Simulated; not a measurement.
# BClH₃NSi with the probe H2O: a probe moved round a molecule

Aim: map the energy of BClH₃NSi (SMILES ClB1N[SiH2]1) with the probe H2O over two coordinates, and find its wells, ridges and stiffness.

Method: RKS PBE0-D4/def2-SVPD; program: unnamed code.

**1. Starting geometry**

SMILES `ClB1N[SiH2]1`, 7 atoms, charge 0, spin multiplicity 1.

Atoms are counted from 1 here; the program's logs count them from 0.

Bond lengths: Cl1–B2 1.755 Å, B2–N3 1.385 Å, B2–Si4 1.947 Å, N3–Si4 1.810 Å, N3–H5 1.022 Å, Si4–H6 1.502 Å, Si4–H7 1.502 Å. Angles: Cl1–B2–N3 136.5°, Cl1–B2–Si4 160.3°, N3–B2–Si4 63.2°, B2–N3–Si4 73.8°, B2–N3–H5 139.5°, Si4–N3–H5 146.7°, B2–Si4–N3 43.1°, B2–Si4–H6 124.9°, B2–Si4–H7 124.9°, N3–Si4–H6 114.4°, N3–Si4–H7 114.4°, H6–Si4–H7 110.1°.

Geometry (Å):

| atom | x (Å) | y (Å) | z (Å) |
| --- | --- | --- | --- |
| Cl1 | -0.2193 | -2.3319 | 1.5862 |
| B2 | -0.0872 | -0.8700 | 0.6248 |
| N3 | 0.2324 | -0.5550 | -0.6852 |
| Si4 | -0.1159 | 1.0164 | 0.1429 |
| H5 | 0.5024 | -1.0220 | -1.5537 |
| H6 | -1.3125 | 1.7493 | -0.3936 |
| H7 | 1.0614 | 1.9453 | 0.2329 |

This geometry comes from a loose relaxation at PBE in a small basis, which is not shown.

**2. Relaxing the molecule**

Input file input.yaml:

```yaml
crystal:
  periodic: [false, false, false]
  atoms:
    - { symbol: Cl, position_ang: [-0.219344, -2.331904, 1.586228] }
    - { symbol: B, position_ang: [-0.087216, -0.869995, 0.624792] }
    - { symbol: "N", position_ang: [0.232391, -0.554983, -0.685209] }
    - { symbol: Si, position_ang: [-0.115883, 1.016377, 0.142915] }
    - { symbol: H, position_ang: [0.502364, -1.021976, -1.553715] }
    - { symbol: H, position_ang: [-1.312483, 1.749306, -0.393644] }
    - { symbol: H, position_ang: [1.061371, 1.945274, 0.232933] }
basis:
  gaussian: { orbitals: def2-SVPD }
hamiltonian:
  xc: pbe0
  dispersion: d4
output:
  forces: true
relax:
  f_tol: 0.003
  max_steps: 120
```

Launch:

```console
$ dft run input.yaml --threads 1 --pin off --max-ram 2560MiB --backend cpu --events-out ev --progress --plain --runs-dir out
```

Log:

```text
Warning: RAYON_NUM_THREADS=1 ignored (pool sized by the plan → 1); use --threads N
The last accepted step is kept in <dir> (removed where the run ends without a failure and the disk answers)
Engine: dft, aarch64-unknown-linux-gnu
Functional definition: PBE0
  parameter a = 0.25
  parameter kappa = 0.804
  parameter beta = 0.06672455060314922
  exchange = (1 - a)*pbe_x(kappa = kappa, mu = beta*pi^2/3) + a*exact_x
  correlation = pbe_c(beta = beta)
1194 factors; integrals over basis functions are off by at most 3.3e-4 eV
mean field evaluation 1: about -22593.5147 eV, gradient 5.0e1 eV
mean field evaluation 2: about -22581.3284 eV, gradient 8.4e1 eV
mean field evaluation 4: about -22598.7125 eV, gradient 3.6e0 eV
mean field evaluation 8: about -22598.7705 eV, gradient 3.9e-2 eV
mean field -22598.77054424 eV, -830.4894995041 hartree, gradient 2.4e-5 eV, S^2 0.000000; 0 other end points of the search recorded, 0 dependent functions left out
the calculation of the forces begins
reference -22598.77058246 eV, -830.4895009086 hartree; 23, 23 occupied and 92, 92 virtual orbitals, 1194 factors
relax step   1: F+E_penalty+E_count = -22598.90072946 eV  Δ(F+E_penalty+E_count) = +0.000e0 eV  max|allowed force component| = 3.554e-1 eV/Å  Δτ_max = 0.0000 Å  (25 SCF iters, accepted)
these checks for a lower state are left out or cut short: starts, cluster_reference, orbital_swaps, neighbouring_geometries, increment
1194 factors; integrals over basis functions are off by at most 3.2e-4 eV
mean field evaluation 16: about -22598.7565 eV, gradient 1.2e0 eV
mean field -22598.78042028 eV, -830.4898624419 hartree, gradient 2.5e-5 eV, S^2 0.000000; 0 other end points of the search recorded, 0 dependent functions left out
the calculation of the forces begins
reference -22598.78045852 eV, -830.4898638470 hartree; 23, 23 occupied and 92, 92 virtual orbitals, 1194 factors
relax step   2: F+E_penalty+E_count = -22598.91089516 eV  Δ(F+E_penalty+E_count) = -1.017e-2 eV  max|allowed force component| = 2.372e-1 eV/Å  Δτ_max = 0.0114 Å  (31 SCF iters, accepted)
these checks for a lower state are left out or cut short: starts, cluster_reference, orbital_swaps, neighbouring_geometries, increment
1194 factors; integrals over basis functions are off by at most 3.1e-4 eV
mean field -22598.78254242 eV, -830.4899404289 hartree, gradient 2.5e-5 eV, S^2 0.000000; 0 other end points of the search recorded, 0 dependent functions left out
the calculation of the forces begins
reference -22598.78258068 eV, -830.4899418351 hartree; 23, 23 occupied and 92, 92 virtual orbitals, 1194 factors
relax step   3: F+E_penalty+E_count = -22598.91325987 eV  Δ(F+E_penalty+E_count) = -2.365e-3 eV  max|allowed force component| = 5.262e-2 eV/Å  Δτ_max = 0.0081 Å  (31 SCF iters, accepted)
these checks for a lower state are left out or cut short: starts, cluster_reference, orbital_swaps, neighbouring_geometries, increment
1194 factors; integrals over basis functions are off by at most 3.1e-4 eV
mean field evaluation 32: about -22598.7827 eV, gradient 1.7e-4 eV
mean field -22598.78267398 eV, -830.4899452637 hartree, gradient 2.5e-5 eV, S^2 0.000000; 0 other end points of the search recorded, 0 dependent functions left out
the calculation of the forces begins
reference -22598.78271225 eV, -830.4899466702 hartree; 23, 23 occupied and 92, 92 virtual orbitals, 1194 factors
relax step   4: F+E_penalty+E_count = -22598.91339226 eV  Δ(F+E_penalty+E_count) = -1.324e-4 eV  max|allowed force component| = 3.508e-2 eV/Å  Δτ_max = 0.0030 Å  (24 SCF iters, accepted)
these checks for a lower state are left out or cut short: starts, cluster_reference, orbital_swaps, neighbouring_geometries, increment
1194 factors; integrals over basis functions are off by at most 3.1e-4 eV
mean field -22598.78272707 eV, -830.4899472147 hartree, gradient 2.1e-5 eV, S^2 0.000000; 0 other end points of the search recorded, 0 dependent functions left out
the calculation of the forces begins
reference -22598.78276535 eV, -830.4899486214 hartree; 23, 23 occupied and 92, 92 virtual orbitals, 1194 factors
relax step   5: F+E_penalty+E_count = -22598.91344171 eV  Δ(F+E_penalty+E_count) = -4.945e-5 eV  max|allowed force component| = 6.590e-3 eV/Å  Δτ_max = 0.0023 Å  (24 SCF iters, accepted)
these checks for a lower state are left out or cut short: starts, cluster_reference, orbital_swaps, neighbouring_geometries, increment
1194 factors; integrals over basis functions are off by at most 3.1e-4 eV
mean field -22598.78273570 eV, -830.4899475319 hartree, gradient 5.3e-5 eV, S^2 0.000000; 0 other end points of the search recorded, 0 dependent functions left out
the calculation of the forces begins
reference -22598.78277398 eV, -830.4899489386 hartree; 23, 23 occupied and 92, 92 virtual orbitals, 1194 factors
relax step   6: F+E_penalty+E_count = -22598.91345106 eV  Δ(F+E_penalty+E_count) = -9.344e-6 eV  max|allowed force component| = 4.249e-3 eV/Å  Δτ_max = 0.0013 Å  (19 SCF iters, accepted)
these checks for a lower state are left out or cut short: starts, cluster_reference, orbital_swaps, neighbouring_geometries, increment
1194 factors; integrals over basis functions are off by at most 3.1e-4 eV
mean field -22598.78273942 eV, -830.4899476687 hartree, gradient 2.6e-5 eV, S^2 0.000000; 0 other end points of the search recorded, 0 dependent functions left out
the calculation of the forces begins
reference -22598.78277770 eV, -830.4899490754 hartree; 23, 23 occupied and 92, 92 virtual orbitals, 1194 factors
relax step   7: F+E_penalty+E_count = -22598.91345359 eV  Δ(F+E_penalty+E_count) = -2.536e-6 eV  max|allowed force component| = 1.192e-3 eV/Å  Δτ_max = 0.0007 Å  (19 SCF iters, accepted)
1194 factors; integrals over basis functions are off by at most 3.1e-4 eV
mean field evaluation 64: about -22598.7827 eV, gradient 1.2e-4 eV
mean field -22598.78273942 eV, -830.4899476687 hartree, gradient 2.6e-5 eV, S^2 0.000000; 1 other end points of the search recorded, 0 dependent functions left out
the calculation of the forces begins
reference -22598.78277770 eV, -830.4899490754 hartree; 23, 23 occupied and 92, 92 virtual orbitals, 1194 factors
Total energy: -22598.91349187 eV, -830.4947527326 hartree
Atom 0 at    -0.216173    -2.321113     1.569570 Å, force     0.000152     0.000675    -0.000759 eV/Å
Atom 1 at    -0.087312    -0.858467     0.623205 Å, force    -0.000196     0.000505     0.000518 eV/Å
Atom 2 at     0.231345    -0.548245    -0.680192 Å, force     0.000049    -0.001192     0.000287 eV/Å
Atom 3 at    -0.111629     1.008704     0.129734 Å, force    -0.000162    -0.000088     0.000486 eV/Å
Atom 4 at     0.496625    -1.022247    -1.535632 Å, force     0.000135    -0.000004    -0.000524 eV/Å
Atom 5 at    -1.304170     1.739104    -0.387516 Å, force     0.000087     0.000059     0.000024 eV/Å
Atom 6 at     1.052515     1.934363     0.235132 Å, force    -0.000066     0.000045    -0.000032 eV/Å
Dipole moment:     0.076561     0.186504    -0.348254 e Å
```

Wall time 38 s (1 thread of Arm Neoverse V2, shared host); peak memory 0.24 GiB.

Relaxation path:

```
step  energy from step 1 (eV)  largest force component (eV/Å)
   1                   0.0000                          0.3554
   2                  -0.0102                          0.2372
   3                  -0.0125                          0.0526
   4                  -0.0127                          0.0351
   5                  -0.0127                          0.0066
   6                  -0.0127                          0.0042
   7                  -0.0127                          0.0012
```

Distances of close pairs at the start and the end, largest changes first:

```csv
bond,before (Å),after (Å),change (Å)
N3–Si4,1.810,1.788,-0.022
B2–Si4,1.947,1.931,-0.016
Si4–H6,1.502,1.491,-0.011
Si4–H7,1.502,1.491,-0.011
N3–H5,1.022,1.013,-0.009
Cl1–B2,1.755,1.747,-0.008
B2–N3,1.385,1.377,-0.008
```

**3. Reference run: H₂O, relaxed**

Input file input.yaml:

```yaml
crystal:
  periodic: [false, false, false]
  atoms:
    - { symbol: O, position_ang: [0.0, 0.0, -0.00315] }
    - { symbol: H, position_ang: [0.768782, 0.0, 0.591575] }
    - { symbol: H, position_ang: [-0.768782, 0.0, 0.591575] }
basis:
  gaussian: { orbitals: def2-SVPD }
hamiltonian:
  xc: pbe0
  dispersion: d4
output:
  forces: true
relax:
  f_tol: 0.003
  max_steps: 120
```

Launch:

```console
$ dft run input.yaml --threads 1 --pin off --max-ram 2560MiB --backend cpu --events-out ev --progress --plain --runs-dir out
```

Log:

```text
Warning: RAYON_NUM_THREADS=1 ignored (pool sized by the plan → 1); use --threads N
[... 8 set-up lines as earlier in the session ...]
313 factors; their error is unknown
mean field evaluation 1: about -2072.2911 eV, gradient 4.7e1 eV
mean field evaluation 2: about -2065.5608 eV, gradient 7.6e1 eV
mean field evaluation 4: about -2076.0952 eV, gradient 1.5e-1 eV
mean field evaluation 8: about -2076.1045 eV, gradient 1.4e-1 eV
mean field -2076.10453885 eV, -76.2954345685 hartree, gradient 1.1e-5 eV, S^2 0.000000; 0 other end points of the search recorded, 0 dependent functions left out
the calculation of the forces begins
reference -2076.10456230 eV, -76.2954354301 hartree; 5, 5 occupied and 34, 34 virtual orbitals, 313 factors
relax step   1: F+E_penalty+E_count = -2076.10883475 eV  Δ(F+E_penalty+E_count) = +0.000e0 eV  max|allowed force component| = 6.992e-1 eV/Å  Δτ_max = 0.0000 Å  (23 SCF iters, accepted)
these checks for a lower state are left out or cut short: starts, cluster_reference, orbital_swaps, neighbouring_geometries, increment
313 factors; their error is unknown
mean field evaluation 16: about -2076.1000 eV, gradient 8.1e-1 eV
mean field -2076.11045463 eV, -76.2956519695 hartree, gradient 4.0e-6 eV, S^2 0.000000; 0 other end points of the search recorded, 0 dependent functions left out
the calculation of the forces begins
reference -2076.11047808 eV, -76.2956528312 hartree; 5, 5 occupied and 34, 34 virtual orbitals, 313 factors
relax step   2: F+E_penalty+E_count = -2076.11472487 eV  Δ(F+E_penalty+E_count) = -5.890e-3 eV  max|allowed force component| = 2.059e-1 eV/Å  Δτ_max = 0.0067 Å  (26 SCF iters, accepted)
these checks for a lower state are left out or cut short: starts, cluster_reference, orbital_swaps, neighbouring_geometries, increment
313 factors; their error is unknown
mean field -2076.11089233 eV, -76.2956680546 hartree, gradient 4.0e-6 eV, S^2 0.000000; 0 other end points of the search recorded, 0 dependent functions left out
the calculation of the forces begins
reference -2076.11091579 eV, -76.2956689166 hartree; 5, 5 occupied and 34, 34 virtual orbitals, 313 factors
relax step   3: F+E_penalty+E_count = -2076.11515329 eV  Δ(F+E_penalty+E_count) = -4.284e-4 eV  max|allowed force component| = 2.844e-2 eV/Å  Δτ_max = 0.0021 Å  (26 SCF iters, accepted)
these checks for a lower state are left out or cut short: starts, cluster_reference, orbital_swaps, neighbouring_geometries, increment
313 factors; their error is unknown
mean field evaluation 32: about -2076.1018 eV, gradient 1.8e-1 eV
mean field -2076.11094621 eV, -76.2956700346 hartree, gradient 4.0e-6 eV, S^2 0.000000; 0 other end points of the search recorded, 0 dependent functions left out
the calculation of the forces begins
reference -2076.11096967 eV, -76.2956708969 hartree; 5, 5 occupied and 34, 34 virtual orbitals, 313 factors
relax step   4: F+E_penalty+E_count = -2076.11520535 eV  Δ(F+E_penalty+E_count) = -5.206e-5 eV  max|allowed force component| = 5.422e-4 eV/Å  Δτ_max = 0.0015 Å  (26 SCF iters, accepted)
313 factors; their error is unknown
mean field -2076.11094621 eV, -76.2956700346 hartree, gradient 8.0e-6 eV, S^2 0.000000; 1 other end points of the search recorded, 0 dependent functions left out
the calculation of the forces begins
reference -2076.11096967 eV, -76.2956708969 hartree; 5, 5 occupied and 34, 34 virtual orbitals, 313 factors
Total energy: -2076.11522881 eV, -76.2958274174 hartree
Atom 0 at     0.000000    -0.000000     0.003955 Å, force    -0.000000     0.000000     0.000542 eV/Å
Atom 1 at     0.762903    -0.000000     0.588023 Å, force     0.000285     0.000000    -0.000271 eV/Å
Atom 2 at    -0.762903     0.000000     0.588023 Å, force    -0.000285    -0.000000    -0.000271 eV/Å
Dipole moment:     0.000000    -0.000000     0.393723 e Å
```

Run time: 1.3 s. Hardware: 1 thread of Arm Neoverse V2, shared host; peak memory 0.075 GiB.

Along the way:

| step | energy from step 1 (eV) | largest force component (eV/Å) |
| --- | --- | --- |
| 1 | 0.0000 | 0.6992 |
| 2 | -0.0059 | 0.2059 |
| 3 | -0.0063 | 0.0284 |
| 4 | -0.0064 | 0.0005 |

Distances of close pairs at the start and the end, largest changes first:

| bond | before (Å) | after (Å) | change (Å) |
| --- | --- | --- | --- |
| O1–H2 | 0.972 | 0.961 | -0.011 |
| O1–H3 | 0.972 | 0.961 | -0.011 |

**4. The grid**

The probe is moved over a plane parallel to the molecule's main plane, 3.52 Å above it (x and y are the axes of that plane, centred on the molecule).

- x of the probe's O atom: 15 values from −3.78 to 3.78 Å
- y of the probe's O atom: 13 values from −3.24 to 3.24 Å

Nothing else is relaxed (molecule and probe rigid, the probe upright with O nearest the plane). Energies count from molecule and probe far apart, each relaxed in its own basis (no counterpoise correction). Points are written as (first, second).

The probe H2O moves over a plane: parallel to the molecule's main plane, 3.52 Å above it. The molecule is turned into the frame of its main axes, as the inputs below show.

Of the runs on the grid, 3 are shown in the steps below; the others differ only in the two coordinates.

**5. Point (0.00 Å, 0.00 Å)**

Input file input.yaml:

```yaml
crystal:
  periodic: [false, false, false]
  atoms:
    - { symbol: Cl, position_ang: [-2.008416, -0.180206, 1.0e-06] }
    - { symbol: B, position_ang: [-0.263535, -0.096953, -3.0e-06] }
    - { symbol: "N", position_ang: [0.679054, 0.907115, 1.0e-06] }
    - { symbol: Si, position_ang: [1.592897, -0.629956, 1.0e-06] }
    - { symbol: H, position_ang: [0.71696, 1.919732, 0.0] }
    - { symbol: H, position_ang: [2.409456, -0.877873, 1.222686] }
    - { symbol: H, position_ang: [2.409466, -0.877884, -1.222673] }
    - { symbol: O, position_ang: [0.0, 0.0, 3.52] }
    - { symbol: H, position_ang: [-0.762903, 0.0, 4.104068] }
    - { symbol: H, position_ang: [0.762903, 0.0, 4.104068] }
basis:
  gaussian: { orbitals: def2-SVPD }
hamiltonian:
  xc: pbe0
  dispersion: d4
output:
  forces: true
```

Launch:

```console
$ dft run input.yaml --threads 1 --pin off --max-ram 2560MiB --backend cpu --events-out ev --progress --plain --runs-dir out
```

Log:

```text
Warning: RAYON_NUM_THREADS=1 ignored (pool sized by the plan → 1); use --threads N
[... 7 set-up lines as earlier in the session ...]
1370 factors; their error is unknown
mean field evaluation 1: about -24665.6162 eV, gradient 6.9e1 eV
mean field evaluation 2: about -24646.7341 eV, gradient 1.1e2 eV
mean field evaluation 4: about -24674.6922 eV, gradient 6.5e0 eV
mean field evaluation 8: about -24674.7845 eV, gradient 4.9e-2 eV
mean field evaluation 16: about -24674.9359 eV, gradient 5.3e-5 eV
mean field -24674.93590399 eV, -906.7871691993 hartree, gradient 5.3e-5 eV, S^2 0.000000; 0 other end points of the search recorded, 0 dependent functions left out
the calculation of the forces begins
reference -24674.93594859 eV, -906.7871708383 hartree; 28, 28 occupied and 126, 126 virtual orbitals, 1370 factors
Total energy: -24675.10426524 eV, -906.7933563612 hartree
Atom 0 at    -2.008416    -0.180206     0.000001 Å, force    -0.032064    -0.004745    -0.004925 eV/Å
Atom 1 at    -0.263535    -0.096953    -0.000003 Å, force     0.079018     0.032611     0.082581 eV/Å
Atom 2 at     0.679054     0.907115     0.000001 Å, force     0.012227    -0.048197    -0.103027 eV/Å
Atom 3 at     1.592897    -0.629956     0.000001 Å, force    -0.099563     0.050154     0.057861 eV/Å
Atom 4 at     0.716960     1.919732     0.000000 Å, force    -0.006976    -0.022111     0.044604 eV/Å
Atom 5 at     2.409456    -0.877873     1.222686 Å, force     0.016584    -0.006856    -0.005832 eV/Å
Atom 6 at     2.409466    -0.877884    -1.222673 Å, force     0.022282     0.003391    -0.012139 eV/Å
Atom 7 at     0.000000     0.000000     3.520000 Å, force     0.025872     0.009699    -0.002757 eV/Å
Atom 8 at    -0.762903     0.000000     4.104068 Å, force    -0.015276    -0.007315    -0.037202 eV/Å
Atom 9 at     0.762903     0.000000     4.104068 Å, force    -0.002103    -0.006631    -0.019162 eV/Å
Dipole moment:     0.323874     0.216840     0.453525 e Å
```

Run time: 7.2 s. Hardware: 1 thread of Arm Neoverse V2, shared host; peak memory 0.36 GiB.

That is −7.3 kJ/mol from the zero.

**6. Point (2.16 Å, 3.24 Å)**

input.yaml: that of step 5 with these lines changed.

```diff
@@ -10,5 +10,5 @@
     - { symbol: H, position_ang: [2.409466, -0.877884, -1.222673] }
-    - { symbol: O, position_ang: [0.0, 0.0, 3.52] }
-    - { symbol: H, position_ang: [-0.762903, 0.0, 4.104068] }
-    - { symbol: H, position_ang: [0.762903, 0.0, 4.104068] }
+    - { symbol: O, position_ang: [2.16, 3.24, 3.52] }
+    - { symbol: H, position_ang: [1.397097, 3.24, 4.104068] }
+    - { symbol: H, position_ang: [2.922903, 3.24, 4.104068] }
 basis:
```

Launch:

```console
$ dft run input.yaml --threads 1 --pin off --max-ram 2560MiB --backend cpu --events-out ev --progress --plain --runs-dir out
```

Log:

```text
Warning: RAYON_NUM_THREADS=1 ignored (pool sized by the plan → 1); use --threads N
[... 7 set-up lines as earlier in the session ...]
1370 factors; their error is unknown
mean field evaluation 1: about -24665.6432 eV, gradient 6.9e1 eV
mean field evaluation 2: about -24646.9244 eV, gradient 1.1e2 eV
mean field evaluation 4: about -24674.6725 eV, gradient 6.8e0 eV
mean field evaluation 8: about -24674.7732 eV, gradient 7.5e-2 eV
mean field evaluation 16: about -24674.9251 eV, gradient 4.0e-5 eV
mean field -24674.92511127 eV, -906.7867725741 hartree, gradient 4.0e-5 eV, S^2 0.000000; 0 other end points of the search recorded, 0 dependent functions left out
the calculation of the forces begins
reference -24674.92516098 eV, -906.7867744011 hartree; 28, 28 occupied and 126, 126 virtual orbitals, 1370 factors
Total energy: -24675.06708615 eV, -906.7919900547 hartree
Atom 0 at    -2.008416    -0.180206     0.000001 Å, force    -0.039253    -0.000940     0.003463 eV/Å
Atom 1 at    -0.263535    -0.096953    -0.000003 Å, force     0.074922     0.030297    -0.003492 eV/Å
Atom 2 at     0.679054     0.907115     0.000001 Å, force    -0.052650    -0.063998    -0.031049 eV/Å
Atom 3 at     1.592897    -0.629956     0.000001 Å, force    -0.008128     0.053827     0.029682 eV/Å
Atom 4 at     0.716960     1.919732     0.000000 Å, force     0.032515     0.007577     0.039814 eV/Å
Atom 5 at     2.409456    -0.877873     1.222686 Å, force     0.000540    -0.008981    -0.005294 eV/Å
Atom 6 at     2.409466    -0.877884    -1.222673 Å, force     0.002449    -0.005626    -0.005444 eV/Å
Atom 7 at     2.160000     3.240000     3.520000 Å, force    -0.007203    -0.005174    -0.025352 eV/Å
Atom 8 at     1.397097     3.240000     4.104068 Å, force    -0.004881    -0.005533     0.001353 eV/Å
Atom 9 at     2.922903     3.240000     4.104068 Å, force     0.001687    -0.001450    -0.003680 eV/Å
Dipole moment:     0.359684     0.239545     0.409255 e Å
```

It took 7.2 s on 1 thread of Arm Neoverse V2, shared host; peak memory 0.35 GiB.

Energy on the map's scale: −3.7 kJ/mol.

[end of part 1 of 2]
